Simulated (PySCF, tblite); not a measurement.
# C₄H₉ClGe: geometry, infrared bands and NMR shifts

Aim: predict the infrared bands and NMR shifts of C₄H₉ClGe (`C=[C](Cl)[GeH]([CH3])[CH3]`).

Programs: tblite 0.8.0 and PySCF 2.14.0, with density-fitted response routines of our own. Each step states its level of theory. These are calculated values for one molecule in the gas phase, unless marked as measured. Atoms are numbered from 0 throughout.

**1. The starting structure**

15 atoms, charge 0, multiplicity 1; geometry from: force field or distance geometry start.

Bonds of the start (Å): C0–C1 1.36, C1–Cl2 1.74, C1–Ge3 1.91, Ge3–C4 1.92, Ge3–C5 1.94, C0–H6 1.08, C0–H7 1.08, Ge3–H8 1.56, C4–H9 1.13, C4–H10 1.09, C4–H11 1.12, C5–H12 1.11, C5–H13 1.10, C5–H14 1.12.

**2. Geometry optimisation with GFN2-xTB**

Job settings and geometry (Å):

```
{"job": {"kind": "relax", "xc": "GFN2-xTB", "basis": "xTB"}, "charge": 0, "multiplicity": 1}
C      2.642000    -0.166600    -0.274500
C      1.415100    -0.184600    -0.866800
Cl     1.421600    -0.322200    -2.599700
Ge    -0.205400    -0.083000     0.138000
C     -1.535300    -1.386800    -0.343000
C     -1.032000     1.669400     0.044000
H      3.476000    -0.223800    -0.958800
H      2.762300    -0.081400     0.800100
H      0.163800    -0.331200     1.635800
H     -2.449100    -0.903000    -0.789200
H     -1.210400    -2.199100    -0.996500
H     -1.927900    -1.856900     0.592700
H     -0.296500     2.420400    -0.312500
H     -1.885200     1.645800    -0.657500
H     -1.343400     2.010900     1.060400
```

The run is started by

```console
> OMP_NUM_THREADS=1 python probes_run.py task.json out
```

The driver reads the jobs from task.json and runs them one after another.

What it wrote:

```text
step      E/eV     max force
  0    -532.42232    2.759
  1    -532.58130    2.041
  2    -532.63933    0.595
  3    -532.66101    0.570
  4    -532.70634    0.395
  5    -532.72255    0.358
  6    -532.73390    0.273
  7    -532.74221    0.269
  8    -532.74966    0.228
  9    -532.75336    0.206
 10    -532.75509    0.122
 11    -532.75623    0.123
 12    -532.75754    0.128
 13    -532.75919    0.135
 14    -532.76123    0.129
 15    -532.76354    0.123
 16    -532.76613    0.141
 17    -532.76909    0.182
 18    -532.77215    0.212
 19    -532.77481    0.148
 20    -532.77695    0.117
 21    -532.77883    0.122
 22    -532.78086    0.140
 23    -532.78325    0.148
 24    -532.78572    0.117
 25    -532.78767    0.104
 26    -532.78877    0.061
 27    -532.78937    0.057
 28    -532.78987    0.057
 29    -532.79036    0.050
 30    -532.79082    0.056
 31    -532.79130    0.058
 32    -532.79188    0.072
 33    -532.79258    0.073
 34    -532.79326    0.054
 35    -532.79377    0.050
 36    -532.79417    0.045
 37    -532.79469    0.072
 38    -532.79543    0.084
 39    -532.79619    0.080
 40    -532.79670    0.053
 41    -532.79704    0.047
 42    -532.79741    0.055
 43    -532.79810    0.096
 44    -532.79933    0.158
 45    -532.80108    0.186
 46    -532.80293    0.143
 47    -532.80439    0.099
 48    -532.80534    0.149
 49    -532.80678    0.163
 50    -532.80862    0.129
 51    -532.81346    0.142
 52    -532.81578    0.151
 53    -532.81805    0.204
 54    -532.82187    0.155
 55    -532.82511    0.134
 56    -532.83030    0.238
 57    -532.83172    0.209
 58    -532.83357    0.114
 59    -532.83592    0.158
 60    -532.83739    0.133
 61    -532.84005    0.165
 62    -532.84163    0.089
 63    -532.84228    0.071
 64    -532.84283    0.094
 65    -532.84363    0.095
 66    -532.84455    0.085
 67    -532.84519    0.080
 68    -532.84564    0.086
 69    -532.84608    0.068
 70    -532.84641    0.052
 71    -532.84672    0.044
 72    -532.84708    0.041
 73    -532.84751    0.054
 74    -532.84794    0.048
 75    -532.84819    0.108
 76    -532.84858    0.064
 77    -532.84901    0.033
 78    -532.84937    0.026
 79    -532.84958    0.025
 80    -532.84967    0.022
 81    -532.84977    0.024
 82    -532.84990    0.032
 83    -532.85009    0.039
 84    -532.85033    0.044
 85    -532.85061    0.040
 86    -532.85088    0.031
 87    -532.85111    0.028
 88    -532.85130    0.029
 89    -532.85143    0.028
 90    -532.85152    0.022
 91    -532.85160    0.040
 92    -532.85166    0.032
 93    -532.85182    0.030
 94    -532.85204    0.044
 95    -532.85228    0.040
 96    -532.85245    0.042
 97    -532.85262    0.038
 98    -532.85280    0.034
 99    -532.85309    0.048
100    -532.85342    0.060
101    -532.85391    0.065
102    -532.85448    0.055
103    -532.85509    0.043
104    -532.85556    0.049
105    -532.85584    0.058
106    -532.85599    0.060
107    -532.85625    0.022
108    -532.85635    0.041
109    -532.85645    0.024
110    -532.85651    0.019
111    -532.85656    0.015
112    -532.85663    0.025
113    -532.85670    0.037
114    -532.85676    0.020
115    -532.85679    0.010
116    -532.85680    0.008
```

Step by step: (not every step is listed)

| step | energy from step 0 (eV) | largest force (eV/Å) |
| --- | --- | --- |
| 0 | 0.0000 | 2.7591 |
| 1 | -0.1590 | 2.0410 |
| 2 | -0.2170 | 0.5948 |
| 3 | -0.2387 | 0.5701 |
| 4 | -0.2840 | 0.3951 |
| 5 | -0.3002 | 0.3580 |
| 6 | -0.3116 | 0.2726 |
| 7 | -0.3199 | 0.2689 |
| 8 | -0.3273 | 0.2281 |
| 18 | -0.3498 | 0.2120 |
| 28 | -0.3675 | 0.0572 |
| 38 | -0.3731 | 0.0838 |
| 48 | -0.3830 | 0.1489 |
| 58 | -0.4112 | 0.1137 |
| 68 | -0.4233 | 0.0857 |
| 78 | -0.4271 | 0.0260 |
| 88 | -0.4290 | 0.0291 |
| 98 | -0.4305 | 0.0339 |
| 108 | -0.4340 | 0.0411 |
| 111 | -0.4342 | 0.0154 |
| 112 | -0.4343 | 0.0255 |
| 113 | -0.4344 | 0.0368 |
| 114 | -0.4344 | 0.0205 |
| 115 | -0.4345 | 0.0103 |
| 116 | -0.4345 | 0.0080 |

Distances of close pairs at the start and the end, largest changes first:

```
  bond  before (Å)  after (Å)  change (Å)
C1–Ge3       1.909      1.968      +0.059
Ge3–C4       1.924      1.974      +0.050
Ge3–H8       1.562      1.517      -0.046
 C0–C1       1.363      1.320      -0.043
 C4–H9       1.126      1.087      -0.039
Ge3–C5       1.940      1.975      +0.035
C4–H11       1.118      1.086      -0.032
C5–H14       1.117      1.087      -0.030
```

The next job starts from the end point, and lists it.

**3. Infrared spectrum with GFN2-xTB**

Job settings and geometry (Å):

```
{"job": {"kind": "ir", "xc": "GFN2-xTB", "basis": "xTB"}, "charge": 0, "multiplicity": 1}
C      2.620115    -0.295859    -0.497233
C      1.364679    -0.111924    -0.859861
Cl     0.960681     0.083934    -2.528698
Ge    -0.230041    -0.024682     0.290055
C     -1.464416    -1.472585    -0.235348
C     -1.056151     1.758629     0.097057
H      3.442009    -0.333069    -1.194369
H      2.850489    -0.416730     0.548092
H      0.271679    -0.236204     1.705611
H     -1.768885    -1.346642    -1.270933
H     -0.988415    -2.443917    -0.135355
H     -2.355655    -1.462656     0.385988
H     -0.371265     2.539020     0.416462
H     -1.317711     1.938598    -0.942403
H     -1.961524     1.832075     0.693368
```

What it wrote:

```text
mode    cm-1     km/mol
  1      35.1      0.68
  2     103.1      0.28
  3     104.0      0.62
  4     117.3      0.12
  5     125.5      0.03
  6     154.9      1.16
  7     204.4      7.65
  8     279.7      7.43
  9     372.4     12.06
 10     480.7      1.01
 11     563.6     12.67
 12     591.9     37.38
 13     596.3     65.31
 14     633.1     91.96
 15     690.7      0.03
 16     727.1      6.52
 17     756.4     45.47
 18     806.1    240.56
 19     811.2     73.51
 20     817.3     71.99
 21     879.8     37.58
 22    1057.3     15.95
 23    1321.5      3.69
 24    1322.2      8.68
 25    1372.4      3.92
 26    1453.0      0.04
 27    1456.2      0.04
 28    1458.1      2.32
 29    1461.5      0.47
 30    1656.0     12.86
 31    1896.0    477.11
 32    3017.4      6.31
 33    3019.0      6.30
 34    3019.4     19.95
 35    3021.3     51.07
 36    3024.5     17.00
 37    3025.5     30.67
 38    3078.0      8.30
 39    3111.5     27.12
```

Which atoms move in the most intense modes:

```
cm⁻¹  km/mol                                   atoms
 596    65.3              C4 32 %, C5 29 %, Ge3 22 %
 633    92.0                                 H8 80 %
 756    45.5  H14 20 %, H11 19 %, H10 18 %, H12 17 %
 806   240.6            H14 22 %, H11 21 %, H13 10 %
 811    73.5              H8 26 %, H13 17 %, H9 17 %
 817    72.0   H10 21 %, H12 21 %, H9 15 %, H13 13 %
1896   477.1                                 H8 98 %
3021    51.1                      H11 54 %, H14 21 %
```

**4. Shielding tensors: PBE0/pcSseg-1**

Same as in step 3 but for these lines:

```diff
@@ -1,2 +1,2 @@
-{"job": {"kind": "ir", "xc": "GFN2-xTB", "basis": "xTB"}, "charge": 0, "multiplicity": 1}
+{"job": {"kind": "nmr", "xc": "PBE0", "basis": "pcSseg-1"}, "charge": 0, "multiplicity": 1}
 C      2.620115    -0.295859    -0.497233
```

With the program's defaults for keys left out, this is: GIAO PBE0/pcSseg-1 NMR shielding, non-relativistic, gas phase.

What it wrote:

```text
coarse grid: 56704 points
cycle   1  E = -2694.0744647405  dE = -2.773e-01  |g| = 9.482e-01  |ddm| = 3.552e+00
cycle   2  E = -2694.0356814059  dE =  3.878e-02  |g| = 1.003e+00  |ddm| = 1.044e+00
cycle   3  E = -2694.1617739034  dE = -1.261e-01  |g| = 1.214e-01  |ddm| = 6.721e-01
cycle   4  E = -2694.1638420148  dE = -2.068e-03  |g| = 7.585e-02  |ddm| = 1.639e-01
cycle   5  E = -2694.1652532831  dE = -1.411e-03  |g| = 8.154e-03  |ddm| = 6.237e-02
cycle   6  E = -2694.1652686693  dE = -1.539e-05  |g| = 1.519e-03  |ddm| = 9.912e-03
cycle   7  E = -2694.1652690691  dE = -3.998e-07  |g| = 7.143e-04  |ddm| = 1.969e-03
final grid: 117968 points
cycle   8  E = -2694.1652837487  dE =  5.240e-08  |g| = 9.901e-04  |ddm| = 2.745e-03
cycle   9  E = -2694.1652834966  dE =  2.521e-07  |g| = 1.386e-03  |ddm| = 2.500e-03
cycle  10  E = -2694.1652840187  dE = -5.221e-07  |g| = 5.793e-05  |ddm| = 1.450e-03
cycle  11  E = -2694.1652840195  dE = -7.985e-10  |g| = 1.723e-05  |ddm| = 7.500e-05
converged SCF energy = -2694.1652840195

GIAO shielding tensors (ppm)
atom      isotropic    diamagn.    paramagn.     s11        s22        s33       span
  0 C       55.387     252.781    -197.395    -62.718     83.873    145.004    207.722
  1 C       29.924     262.797    -232.873    -85.207     50.506    124.473    209.680
  2 Cl     705.252    1147.883    -442.631    470.260    693.050    952.447    482.187
  3 Ge    1387.122    2755.562   -1368.440   1342.842   1404.579   1413.946     71.103
  4 C      189.967     250.536     -60.569    181.714    190.979    197.207     15.493
  5 C      190.055     250.574     -60.519    181.757    191.078    197.331     15.574
  6 H       25.492      29.692      -4.199     21.462     23.840     31.175      9.713
  7 H       25.745      31.980      -6.235     21.842     23.745     31.649      9.807
  8 H       27.171      30.779      -3.608     20.954     21.908     38.652     17.698
  9 H       30.979      29.911       1.069     25.631     29.554     37.752     12.122
 10 H       31.362      29.855       1.507     26.175     28.124     39.788     13.612
 11 H       31.531      29.538       1.994     26.187     28.254     40.153     13.966
 12 H       31.361      29.923       1.437     26.170     28.071     39.841     13.671
 13 H       30.980      29.945       1.035     25.562     29.615     37.765     12.203
 14 H       31.533      29.565       1.968     26.169     28.302     40.128     13.959
```

Run time: 24 s. Hardware: 1 thread of Arm Neoverse V2, shared host; peak memory 0.76 GiB.

Shifts follow as δ = σ(reference) − σ, with reference shieldings (ppm) from runs at the same level and on the same kind of geometry: 1H TMS 31.72, 13C TMS 186.9, 73Ge GeMe4 1331, 35Cl HCl 950. The references are single molecules in the gas phase. Atoms listed in one row are averaged.

```
                      atoms                               environment  σ (ppm)  δ (ppm)
                         C1           fully substituted alkene carbon     29.9    157.0
                         C0                      terminal =CH2 carbon     55.4    131.5
                     C4, C5                methyl carbon bonded to Ge    190.0     -3.1
                         H6        hydrogen on a terminal =CH2 carbon    25.49     6.22
                         H7        hydrogen on a terminal =CH2 carbon    25.75     5.97
                         H8     hydrogen on a germanium bonded to 3 C    27.17     4.55
H9, H10, H11, H12, H13, H14  hydrogen on a methyl carbon bonded to Ge    31.29     0.43
                        Cl2                      chlorine bonded to C      705      245
                        Ge3                germanium bonded to 3 C, H     1387      -56
```

Charges from the same density, by scheme (e):

| atoms | Mulliken | IAO | Hirshfeld | ESP fit |
| --- | --- | --- | --- | --- |
| C0 | -0.05 | -0.32 | -0.11 | -0.39 |
| C1 | -0.54 | -0.24 | -0.07 | -0.11 |
| Cl2 | -0.10 | -0.04 | -0.04 | -0.09 |
| Ge3 | 0.70 | 0.80 | 0.38 | 0.73 |
| C4, C5 | -0.54 | -0.68 | -0.21 | -0.70 |

Mayer bond orders: C0–C1 1.96, C1–Cl2 1.01, C1–Ge3 0.71, Ge3–C4 1.02, Ge3–C5 1.02.

**5. What came out**

| quantity | value |
| --- | --- |
| strongest single infrared mode (GFN2-xTB) | 1896 cm⁻¹, 477 km/mol |
| zero-point energy (GFN2-xTB) | 69.5 kcal/mol |
| 13C shifts against TMS (PBE0/pcSseg-1, means over atoms taken as alike) | 157.0, 131.5, -3.1 ppm |
| 1H shifts against TMS (PBE0/pcSseg-1, means over atoms taken as alike) | 6.22, 5.97, 4.55, 0.43 ppm |
| 35Cl shifts against HCl (PBE0/pcSseg-1) | 245 ppm |
| 73Ge shifts against GeMe4 (PBE0/pcSseg-1) | -56 ppm |

What this shows: Relaxing lowered the energy by 0.434 eV in 116 steps; the close pair that moved most is C1–Ge3, from 1.909 to 1.968 Å. No mode is imaginary among the 39: a minimum at this level. The strongest single mode, at 1896 cm⁻¹, moves mainly H8. GFN2-xTB is a fitted tight-binding method: band positions and strengths are rough. Its intensities can rank the bands wrongly. C1 (fully substituted alkene carbon) lies farthest downfield among carbon, at 157.0 ppm; an sp2 carbon of a C=C bond. At PBE0/pcSseg-1: The widest tensor belongs to Cl2: span 482 ppm, with a paramagnetic part of -443 ppm. Spin-orbit coupling is left out, which matters for shieldings and couplings at and beside the heavy atoms.
